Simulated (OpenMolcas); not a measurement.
# One shape, several levels: doublet [CBrO]2+

Wanted: a comparison of 6 runs (UHF/STO-3G, UHF/3-21G, UB3LYP/6-31G*, UB3LYP/def2-TZVP, UPBE0/def2-TZVP) of doublet [CBrO]2+. 

The calculation is run with OpenMolcas 26.06.

### 1 The system as given

[CBrO]2+: 3 atoms, total charge +2, spin state doublet. SMILES of the parent species: `[O+]#CBr`. Geometry: relaxed at GFN2-xTB. That shape belongs to the parent species and isn't relaxed for this state.

Bond lengths: O1–C2 1.116 Å, C2–Br3 1.708 Å. Angles: O1–C2–Br3 179.9°.

### 2 The energy at UHF/STO-3G (run 1)

File calc.inp:

```
&GATEWAY
  BASLIB
  $CurrDir
  COORD
  3
  angstrom
  O        1.129250       0.192530       0.642000
  C        0.169940       0.028470       0.096560
  Br      -1.299200      -0.221000      -0.738560
  BASIS
  STO-3G
  GROUP
  NoSym

&SEWARD

&SCF
  UHF
  CHARGE
  2
  SPIN
  2
  THRESHOLDS
  1e-10 1e-07 1e-07 1e-05
  PRORBITALS
  1 1
```

The basis set STO-3G is read from a file made from the Basis Set Exchange's data (not shown).

Launch:

```console
$ export MOLCAS_MEM=1860
$ pymolcas calc.inp > calc.log
```

Output:

```text
--- Start Module: gateway ---

                                              &GATEWAY

                       available to each process: 1.9 GB of memory, 1 thread

 Basis Set     1 Label: O.STO-3G
 Basis set is read from library:.
 basistype.tbl is not found

 Basis Set     2 Label: C.STO-3G
 Basis set is read from library:.
 basistype.tbl is not found

 Basis Set     3 Label: BR.STO-3G
 Basis set is read from library:.
 basistype.tbl is not found

++    Symmetry information:
      ---------------------

                    Character Table for C1

                             E
                    a        1  x, y, xy, Rz, z, xz, Ry, yz, Rx, I
--

++    Basis set information:
      ----------------------

      Basis set label: O.STO-3G.........

      Electronic valence basis set:
      ------------------
      Associated Effective Charge   8.000000 au
      Associated Actual Charge      8.000000 au
      Nuclear Model: Point charge

      Shell  nPrim  nBasis  Cartesian Spherical Contaminant
         s       6       2        X
[... 109 lines left out ...]
      Nuclear repulsion energy =  140.29159964
[... 41 lines left out ...]
++ Convergence information
                               UHF SCF        iterations: Energy and convergence statistics
[... 36 lines left out ...]
       Convergence after  30 Iterations
[... 3 lines left out ...]
 *                                             SCF/KS-DFT Program, Final results                                             *
 *                                                       Final Results                                                       *
[... 81 lines left out ...]
      Title: Natural orbitals
[... 11 lines left out ...]
          Orbital           21        22        23        24        25        26        27        28
          Energy           -1.6042   -1.2309   -1.2180   -0.8924   -0.4051   -0.4027   -0.3729    0.3937
          Occ. No.          1.9961    1.9771    1.9133    1.0000    0.0867    0.0229    0.0039    0.0007

--

++    Molecular properties:
      ---------------------

      Charge (e):
                      =    2.0000
      Dipole Moment (debye):
      Origin of the operator (angstrom)=   -0.7710   -0.1311   -0.4383
                   X=  2.0679E+00               Y=  3.5061E-01               Z=  1.1754E+00           Total=  2.4043E+00
      Center of Charge (angstrom)
                     X=    0.02251026               Y=    0.00371409               Z=    0.01278425
      Quadrupole Moment (debye*angstrom):
      Origin of the operator (angstrom)=   -0.7710   -0.1311   -0.4383
                  XX= -1.4441E+01              XY=  1.1258E+00              XZ=  4.9059E+00              YY= -2.0958E+01
                  YZ=  8.5993E-01              ZZ= -2.0349E+01
      In traceless form (debye*angstrom)
                  XX=  6.2119E+00              XY=  1.6886E+00              XZ=  7.3588E+00              YY= -3.5632E+00
                  YZ=  1.2899E+00              ZZ= -2.6487E+00
--

--- Stop Module: scf /rc=_RC_ALL_IS_WELL_ ---
--- Module scf spent 1 second ---

.##################.
.# Happy landing! #.
.##################.

    Timing: Wall=2.00 User=1.57 System=0.42
```

It took 2.2 s on 1 thread of Arm Neoverse V1, shared host; peak memory 0.37 GiB.

### 3 A single-point energy at UHF/3-21G (run 2)

File mol.inp:

```
&gateway
 baslib=$CurrDir
 coord
 3
 angstrom
 O        1.129250       0.192530       0.642000
 C        0.169940       0.028470       0.096560
 Br      -1.299200      -0.221000      -0.738560
 basis=3-21G
 group=NoSym

&seward

&scf
 uhf
 charge=2
 spin=2
 thresholds=1e-10 1e-07 1e-07 1e-05
 prorbitals=1 2
```

The basis set 3-21G is read from a file made from the Basis Set Exchange's data (not shown).

Launch:

```console
$ export MOLCAS_MEM=1860
$ pymolcas mol.inp > mol.log
```

Output, shortened:

```text
--- Start Module: gateway ---
[...]
       Convergence after  28 Iterations
[...]
      Dipole Moment (debye):
      Origin of the operator (angstrom)=   -0.7710   -0.1311   -0.4383
                   X=  1.1040E+00               Y=  1.8663E-01               Z=  6.2748E-01           Total=  1.2835E+00
      Center of Charge (angstrom)
[...]
--- Stop Module: scf /rc=_RC_ALL_IS_WELL_ ---
[...]
```

Run time: 2.5 s. Hardware: 1 thread of Arm Neoverse V1, shared host; peak memory 0.37 GiB.

Runs 3 to 5 aren't shown in full; the table further down has their settings and results.

### 4 A single-point energy at UPBE0/def2-TZVP (run 6)

File run.input:

```
* CBrO Kohn-Sham DFT
&GATEWAY
BasLib=$CurrDir
Coord
3
bohr
O      2.13397323     0.36382897     1.21320417
C      0.32114006     0.05380050     0.18247195
Br    -2.45513218    -0.41762947    -1.39567613
Basis=def2-TZVP
Group=NoSym
&SEWARD
GridInput
Grid=UltraFine
End of Grid
&SCF
UHF
Charge=2
Spin=2
KSDFT=PBE0
Thresholds=1e-10 1e-07 1e-07 1e-05
PrOrbitals=1 1
```

The basis set def2-TZVP is read from a file made from the Basis Set Exchange's data (not shown).

Launch:

```console
$ export MOLCAS_MEM=1860
$ pymolcas run.input > run.log
```

Output, shortened:

```text
--- Start Module: gateway ---
[...]
       Convergence after  27 Iterations
[...]
      Dipole Moment (debye):
      Origin of the operator (angstrom)=   -0.7710   -0.1311   -0.4383
                   X=  1.0290E+00               Y=  1.7382E-01               Z=  5.8482E-01           Total=  1.1963E+00
      Center of Charge (angstrom)
[...]
--- Stop Module: scf /rc=_RC_ALL_IS_WELL_ ---
[...]
```

It took 57 s on 1 thread of Arm Neoverse V1, shared host; peak memory 0.65 GiB.

### 5 The series

| run | level | integration grid | Cartesian functions | energy (Eh) | HOMO energy (eV) | LUMO energy (eV) | ⟨S²⟩ | wall time |
| --- | --- | --- | --- | --- | --- | --- | --- | --- |
| 1 | UHF/STO-3G | – | no | -2654.962169 | -28.12 | -17.56 | 0.970 | 2.2 s |
| 2 | UHF/3-21G | – | no | -2671.087091 | -28.31 | -18.11 | 0.941 | 2.5 s |
| 3 | UB3LYP/6-31G* (spherical functions) | UltraFine | no | -2686.093831 | -25.31 | -23.33 | 0.760 | 19 s |
| 4 | UB3LYP/6-31G* (Cartesian functions) | UltraFine | yes | -2686.105009 | -25.29 | -23.31 | 0.760 | 20 s |
| 5 | UB3LYP/def2-TZVP | UltraFine | no | -2686.460897 | -25.31 | -23.24 | 0.761 | 56 s |
| 6 | UPBE0/def2-TZVP | UltraFine | no | -2686.012840 | -25.58 | -22.87 | 0.764 | 57 s |

### 6 Outcome

| quantity | value |
| --- | --- |
| run 6: total energy | -2686.01284 Eh |
| run 6: HOMO energy (highest over α and β) | -25.58 eV |
| run 6: LUMO energy (lowest over α and β) | -22.87 eV |
| run 6: ⟨S²⟩ | 0.764 |

In words: Totals of different functionals can't be ranked against each other. Spin contamination: run 1 ⟨S²⟩ = 0.97, run 2 ⟨S²⟩ = 0.94. All runs together took 2.6 min, the longest 57 s.
